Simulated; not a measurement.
# Ag started in the widest void in zincblende BeSe, 65 atoms, charge +1

Aim: the barrier for an atom's jump, from a relaxed start and a climbing-image band; single points by other levels frame it (PBEsol and HSE06).

All numbers are computed with an electronic-structure code (PAW, plane waves).

### Step 1. The starting cell

65 atoms (32 Be, 32 Se, 1 Ag); a = 10.258 Å, b = 10.258 Å, c = 10.258 Å, α = 90.00°, β = 90.00°, γ = 90.00°. All atoms were shaken off their sites by about 0.02 Å along each axis. Defect site 1: (0.375, 0.375, 0.375).

Steps to follow: (2) PBEsol relaxation at the single k point (¼, ¼, ¼), on 1 × NVIDIA GB200 with 8 threads of Arm Neoverse-V2; (3) HSE06 single point at the single k point (¼, ¼, ¼), on 1 × NVIDIA GB200 with 8 threads of Arm Neoverse-V2; (4) PBEsol band at the single k point (¼, ¼, ¼), on 1 × NVIDIA GB200 with 8 threads of Arm Neoverse-V2; (5) HSE06 single point at the single k point (¼, ¼, ¼), on 1 × NVIDIA GB200 with 8 threads of Arm Neoverse-V2.

### Step 2. Relaxation of the positions (PBEsol)

in.yaml reads:

```yaml
crystal:
  lattice:
    - [10.257643, 0.000000, 0.000000]
    - [0.000000, 10.257643, 0.000000]
    - [0.000000, 0.000000, 10.257643]
  atoms:
    - { symbol: Be, position: [0.999612, 0.001390, 0.999253] }
    - { symbol: Be, position: [0.001044, 0.997226, 0.499956] }
    - { symbol: Be, position: [0.000823, 0.501907, 0.001070] }
    - { symbol: Be, position: [0.998142, 0.499102, 0.499400] }
    - { symbol: Be, position: [0.497984, 0.998068, 0.003539] }
    - { symbol: Be, position: [0.503584, 0.000537, 0.498913] }
    - { symbol: Be, position: [0.498817, 0.503390, 0.998266] }
    - { symbol: Be, position: [0.500691, 0.497713, 0.499592] }
    - { symbol: Be, position: [0.248661, 0.249809, 0.002330] }
    - { symbol: Be, position: [0.249717, 0.251207, 0.499316] }
    - { symbol: Be, position: [0.250879, 0.752068, 0.001538] }
    - { symbol: Be, position: [0.249442, 0.751864, 0.500284] }
    - { symbol: Be, position: [0.748058, 0.251404, 0.002506] }
    - { symbol: Be, position: [0.749636, 0.248864, 0.499793] }
    - { symbol: Be, position: [0.752605, 0.748232, 0.998401] }
    - { symbol: Be, position: [0.752140, 0.746228, 0.498394] }
    - { symbol: Be, position: [0.247418, 0.001934, 0.247133] }
    - { symbol: Be, position: [0.248882, 0.999674, 0.747370] }
    - { symbol: Be, position: [0.248326, 0.499907, 0.250707] }
    - { symbol: Be, position: [0.251046, 0.502389, 0.751295] }
    - { symbol: Be, position: [0.748391, 0.999516, 0.247421] }
    - { symbol: Be, position: [0.745971, 0.003562, 0.748160] }
    - { symbol: Be, position: [0.750691, 0.499420, 0.252154] }
    - { symbol: Be, position: [0.750129, 0.499692, 0.748319] }
    - { symbol: Be, position: [0.001906, 0.250035, 0.254108] }
    - { symbol: Be, position: [0.000256, 0.252039, 0.751844] }
    - { symbol: Be, position: [0.997829, 0.753207, 0.249931] }
    - { symbol: Be, position: [0.999542, 0.752626, 0.750769] }
    - { symbol: Be, position: [0.499785, 0.249373, 0.251030] }
    - { symbol: Be, position: [0.499730, 0.249566, 0.752181] }
    - { symbol: Be, position: [0.502598, 0.750320, 0.251046] }
    - { symbol: Be, position: [0.499362, 0.749232, 0.749905] }
    - { symbol: Se, position: [0.124710, 0.124060, 0.125166] }
    - { symbol: Se, position: [0.124945, 0.127042, 0.623826] }
    - { symbol: Se, position: [0.124043, 0.625424, 0.125793] }
    - { symbol: Se, position: [0.127060, 0.624332, 0.626996] }
    - { symbol: Se, position: [0.625829, 0.124757, 0.126866] }
    - { symbol: Se, position: [0.625823, 0.125629, 0.623871] }
    - { symbol: Se, position: [0.629736, 0.629291, 0.123345] }
    - { symbol: Se, position: [0.628674, 0.625229, 0.624674] }
    - { symbol: Se, position: [0.374588, 0.375362, 0.125183] }
    - { symbol: Se, position: [0.377539, 0.374488, 0.622998] }
    - { symbol: Se, position: [0.377361, 0.876664, 0.126802] }
    - { symbol: Se, position: [0.372624, 0.875614, 0.622052] }
    - { symbol: Se, position: [0.874009, 0.372016, 0.126473] }
    - { symbol: Se, position: [0.875945, 0.375847, 0.625736] }
    - { symbol: Se, position: [0.875271, 0.876280, 0.123701] }
    - { symbol: Se, position: [0.876960, 0.872240, 0.627618] }
    - { symbol: Se, position: [0.377483, 0.123583, 0.375536] }
    - { symbol: Se, position: [0.374135, 0.124960, 0.873622] }
    - { symbol: Se, position: [0.374291, 0.622234, 0.372513] }
    - { symbol: Se, position: [0.373728, 0.625838, 0.875592] }
    - { symbol: Se, position: [0.874940, 0.124175, 0.376320] }
    - { symbol: Se, position: [0.877660, 0.123901, 0.871639] }
    - { symbol: Se, position: [0.876047, 0.624954, 0.373111] }
    - { symbol: Se, position: [0.874027, 0.628108, 0.875373] }
    - { symbol: Se, position: [0.125143, 0.375635, 0.375017] }
    - { symbol: Se, position: [0.126029, 0.374253, 0.872453] }
    - { symbol: Se, position: [0.128745, 0.879031, 0.374584] }
    - { symbol: Se, position: [0.126114, 0.876351, 0.872239] }
    - { symbol: Se, position: [0.624841, 0.372136, 0.376029] }
    - { symbol: Se, position: [0.626096, 0.373004, 0.875373] }
    - { symbol: Se, position: [0.626793, 0.874674, 0.376186] }
    - { symbol: Se, position: [0.621126, 0.873332, 0.877676] }
    - { symbol: Ag, position: [0.376399, 0.377167, 0.375944] }
  symmetry: { detect: false }
kpoints:
  mp_grid: { grid: [1, 1, 1], shift: [0.25, 0.25, 0.25] }
hamiltonian:
  xc: pbesol
total_charge: 1
scf:
  occupations: { method: fermi_dirac, width: 0.01 }
relax:
  f_tol: 0.03
  max_steps: 80
  escape_saddle: false
  adjacent_minimum: "off"
output:
  forces: true
  eigenvalues: true
  populations: true
  charged_corrections: { epsilon: 7 }
```

The run is started by

```console
$ dft run in.yaml --threads 8 --pin off --max-ram 118750MiB --runs-dir r --events-out ev --progress --plain --backend cuda --devices 0, --max-vram 170GiB
```

The runs that follow: HSE06 on the final geometry; Elastic band between the two sites; HSE06 on the same atoms.

Before running it: what results should come out? Wanted: for each run, top filled to lowest empty.

As calculated:

```
                   level         time  top filled to lowest empty (eV)
      PBEsol, relaxation  4.6 s (GPU)                             2.88
                   HSE06   19 s (GPU)                             3.94
HSE06, at the band's top   20 s (GPU)                             3.72
```

```
                   quantity                             value
                 relaxation  5 recorded steps, 1.46 eV gained
              largest shift                      0.19 Å (Be8)
barrier forwards, backwards                     0.83, 0.23 eV
                       jump                      Ag by 2.33 Å
            band iterations                                 4
    top less start by HSE06                           0.89 eV
```

**What this shows.** The relaxation lowers the energy by 1.46 eV; the largest shift is 0.19 Å (Be8). The PBEsol barrier is 0.83 eV forwards and 0.23 eV back, about 32 times kT at 300 K, without charge corrections. The cell's size and k points aren't converged for it. The top is a first-order saddle. On the same two geometries HSE06 gives 0.89 eV. At the same k points, PBEsol gives a spacing 1.05 eV smaller than the 3.94 eV of HSE06. In a defect cell this spacing can involve defect levels, so it need not be the gap. No spin–orbit coupling is included; with elements this heavy it would shift the edges.
